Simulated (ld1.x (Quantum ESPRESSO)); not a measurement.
**A TM potential for zirconium, from input to tests**

Aim: build the potential from the settings below, then test how well it stands in for the atom: other configurations, scattering, ghost states and the plane-wave cutoff that it needs.

Method: ld1.x (Quantum ESPRESSO) 7.5, LDA (PW92), scalar-relativistic.

**1. Settings**

Typed settings, in words:

```json
{
 "element": "zirconium (Zr, Z = 40)",
 "type": "norm-conserving Troullier–Martins (Kleinman–Bylander form)",
 "frozen core": "[Kr]",
 "valence charge": "4",
 "reference configuration": "4d2 5s1 5p1",
 "partial waves": "5s (bound): rc 2.50 bohr; 5p (bound): rc 4.20 bohr; 4d (bound): rc 1.70 bohr",
 "local potential": "the d channel",
 "core correction": "Bessel-smoothed model core inside 1.35 bohr"
}
```

**2. Generation**

Contents of Zr.in:

```
 &input
   title='Zr', zed=40., rel=1, dft='PW', iswitch=3,
   config='[Kr] 4d2 5s1 5p1',
   nld=3, rlderiv=4.55, eminld=-2.0, emaxld=5.0, deld=0.02
 /
 &inputp
   pseudotype=2, tm=.true., lloc=2,
   nlcc=.true., new_core_ps=.true., rcore=1.35,
   file_pseudopw='Zr.UPF', file_wfcaegen='ae.wfc', file_wfcncgen='nc.wfc', file_beta='beta', file_chi='chi'
 /
3
5S  1  0   1.00   0.00  2.50  2.50  0.0
5P  2  1   1.00   0.00  4.20  4.20  0.0
4D  3  2   2.00   0.00  1.70  1.70  0.0
 &test
   configts(1)='4d2 5s1 5p1'
 /
```

Started as:

```bash
$ ld1.x < Zr.in > Zr.out
```

What the program wrote to Zr.out (without the banner and most projector matrices):

```text
     Program LD1 v.7.5
     --------------------------- All-electron run ----------------------------

     Zr
     scalar relativistic calculation

     atomic number is 40.00
     dft =PW   lsd =0 sic =0 latt =0  beta=0.20 tr2=1.0E-14
     Exchange-correlation= PW
                           (   1   4   0   0   0   0   0)
     mesh =1225 r(mesh) = 100.59681 a.u. xmin = -7.00 dx = 0.01250
     1 Ry =  13.60569312 eV, c = 137.03599908

     n l     nl                  e(Ry)          e(Ha)          e(eV)
     1 0     1S 1( 2.00)     -1308.3028      -654.1514    -17800.3670
     2 0     2S 1( 2.00)      -181.3967       -90.6984     -2468.0285
     2 1     2P 1( 6.00)      -161.9015       -80.9507     -2202.7817
     3 0     3S 1( 2.00)       -29.7581       -14.8791      -404.8796
     3 1     3P 1( 6.00)       -23.4079       -11.7040      -318.4812
     4 0     4S 1( 2.00)        -4.0983        -2.0491       -55.7600
     4 1     4P 1( 6.00)        -2.4798        -1.2399       -33.7390
     3 2     3D 1(10.00)       -12.9494        -6.4747      -176.1859
     4 2     4D 1( 2.00)        -0.3529        -0.1764        -4.8009
     5 0     5S 1( 1.00)        -0.3920        -0.1960        -5.3330
     5 1     5P 1( 1.00)        -0.1571        -0.0786        -2.1376

     final scf error:  6.8E-15 reached in  37 iterations

     Etot =   -7188.965935 Ry,   -3594.482967 Ha,  -97810.864380 eV

     Ekin =    7389.581711 Ry,    3694.790855 Ha,  100540.381066 eV
     Encl =  -17314.693931 Ry,   -8657.346966 Ha, -235578.412148 eV
     Eh   =    2955.876696 Ry,    1477.938348 Ha,   40216.751233 eV
     Exc  =    -219.730410 Ry,    -109.865205 Ha,   -2989.584530 eV

     normalization and overlap integrals

     s(1S/1S) =  1.000000  <r> =   0.0371  <r2> =    0.0019  r(max) =   0.0241
     s(2S/2S) =  1.000000  <r> =   0.1628  <r2> =    0.0312  r(max) =   0.1368
     s(2P/2P) =  1.000000  <r> =   0.1418  <r2> =    0.0246  r(max) =   0.1093
     s(3S/3S) =  1.000000  <r> =   0.4594  <r2> =    0.2420  r(max) =   0.4111
     s(3P/3P) =  1.000000  <r> =   0.4628  <r2> =    0.2497  r(max) =   0.4010
     s(4S/4S) =  1.000000  <r> =   1.2114  <r2> =    1.6663  r(max) =   1.0764
     s(4P/4P) =  1.000000  <r> =   1.3675  <r2> =    2.1494  r(max) =   1.1748
     s(3D/3D) =  1.000000  <r> =   0.4528  <r2> =    0.2482  r(max) =   0.3451
     s(4D/4D) =  1.000000  <r> =   2.2290  <r2> =    6.1597  r(max) =   1.6058
     s(5S/5S) =  1.000000  <r> =   3.6202  <r2> =   14.9558  r(max) =   3.0760
     s(5P/5P) =  1.000000  <r> =   4.9068  <r2> =   27.8163  r(max) =   4.0496

     ------------------------ End of All-electron run ------------------------

     --------------------- Generating NC pseudopotential ---------------------

      Generating local pot.: lloc=2, matching radius rcloc =   1.7000

      Computing core charge for nlcc:

       r > 1.36 : true rho core
      Core charge pseudized with two Bessel functions
      Integrated core pseudo-charge :  11.47

      Wfc   5S  rcut= 2.487  Using Troullier-Martins method

      Wfc   5P  rcut= 4.204  Using Troullier-Martins method

     ------------------- End of pseudopotential generation -------------------

     [... the all-electron block is printed once more ...]


     Computing logarithmic derivative in   4.56031
     Computing logarithmic derivative in   4.56031
     Computing the partial wave expansion
     R is outside the sphere for l=    0 j= 0.00
     R is outside the sphere for l=    1 j= 0.00
       no projector for channel:   2

     ---------------------- Testing the pseudopotential ----------------------

     Zr
     scalar relativistic calculation

     atomic number is 40.00   valence charge is  4.00
     dft =PW   lsd =0 sic =0 latt =0  beta=0.20 tr2=1.0E-14
     mesh =1225 r(mesh) = 100.59681 xmin = -7.00 dx = 0.01250

     n l     nl             e AE (Ry)        e PS (Ry)    De AE-PS (Ry)
     3 2     4D   1( 2.00)       -0.35286       -0.35286       -0.00001
     1 0     5S   1( 1.00)       -0.39197       -0.39197       -0.00000
     2 1     5P   1( 1.00)       -0.15711       -0.15711        0.00000

     eps = 1.9E-16  iter =  6

     Etot =   -7188.965935 Ry,   -3594.482967 Ha,  -97810.864380 eV
     Etotps =   -21.034625 Ry,     -10.517313 Ha,    -286.190657 eV

     Ekin =       6.011766 Ry,       3.005883 Ha,      81.794242 eV
     Encl =     -14.101978 Ry,      -7.050989 Ha,    -191.867180 eV
     Ehrt =       4.559327 Ry,       2.279663 Ha,      62.032801 eV
     Ecxc =     -18.046938 Ry,      -9.023469 Ha,    -245.541104 eV
     (Ecc =     -15.464562 Ry,      -7.732281 Ha,    -210.406090 eV)
     Epseu=       0.543198 Ry,       0.271599 Ha,       7.390584 eV

     ---------------------- End of pseudopotential test ----------------------
```

Wall time 3.2 s (1 thread of Neoverse-V1, shared host). This counts the later configuration tests of the new file too.

Partial waves on a coarse radial grid (AE all-electron, PS pseudo):

```csv
r (bohr),5s AE,5s PS,5p AE,5p PS
0.210,0.0411,0.0355,0.0521,0.0024
0.420,0.1361,0.0694,0.0976,0.0095
0.630,-0.1169,0.1003,-0.0624,0.0215
0.840,-0.2727,0.1280,-0.1824,0.0384
1.050,-0.2634,0.1539,-0.2123,0.0603
1.260,-0.1496,0.1818,-0.1735,0.0872
1.470,0.0053,0.2175,-0.0967,0.1190
1.680,0.1609,0.2671,-0.0048,0.1555
1.890,0.2970,0.3337,0.0882,0.1961
2.100,0.4059,0.4123,0.1745,0.2399
2.310,0.4869,0.4870,0.2506,0.2852
2.520,0.5423,0.5423,0.3151,0.3302
2.730,0.5758,0.5758,0.3681,0.3725
2.940,0.5916,0.5916,0.4103,0.4102
3.150,0.5931,0.5931,0.4426,0.4414
3.360,0.5837,0.5837,0.4661,0.4652
3.570,0.5660,0.5660,0.4818,0.4815
3.780,0.5423,0.5423,0.4909,0.4908
3.990,0.5146,0.5146,0.4942,0.4942
4.200,0.4843,0.4843,0.4927,0.4927
4.410,0.4527,0.4527,0.4872,0.4872
4.620,0.4206,0.4206,0.4784,0.4784
4.830,0.3888,0.3888,0.4669,0.4669
5.040,0.3578,0.3578,0.4534,0.4534
5.250,0.3279,0.3279,0.4382,0.4382
5.460,0.2995,0.2995,0.4217,0.4217
```

(Part 1 of 2 ends here.)
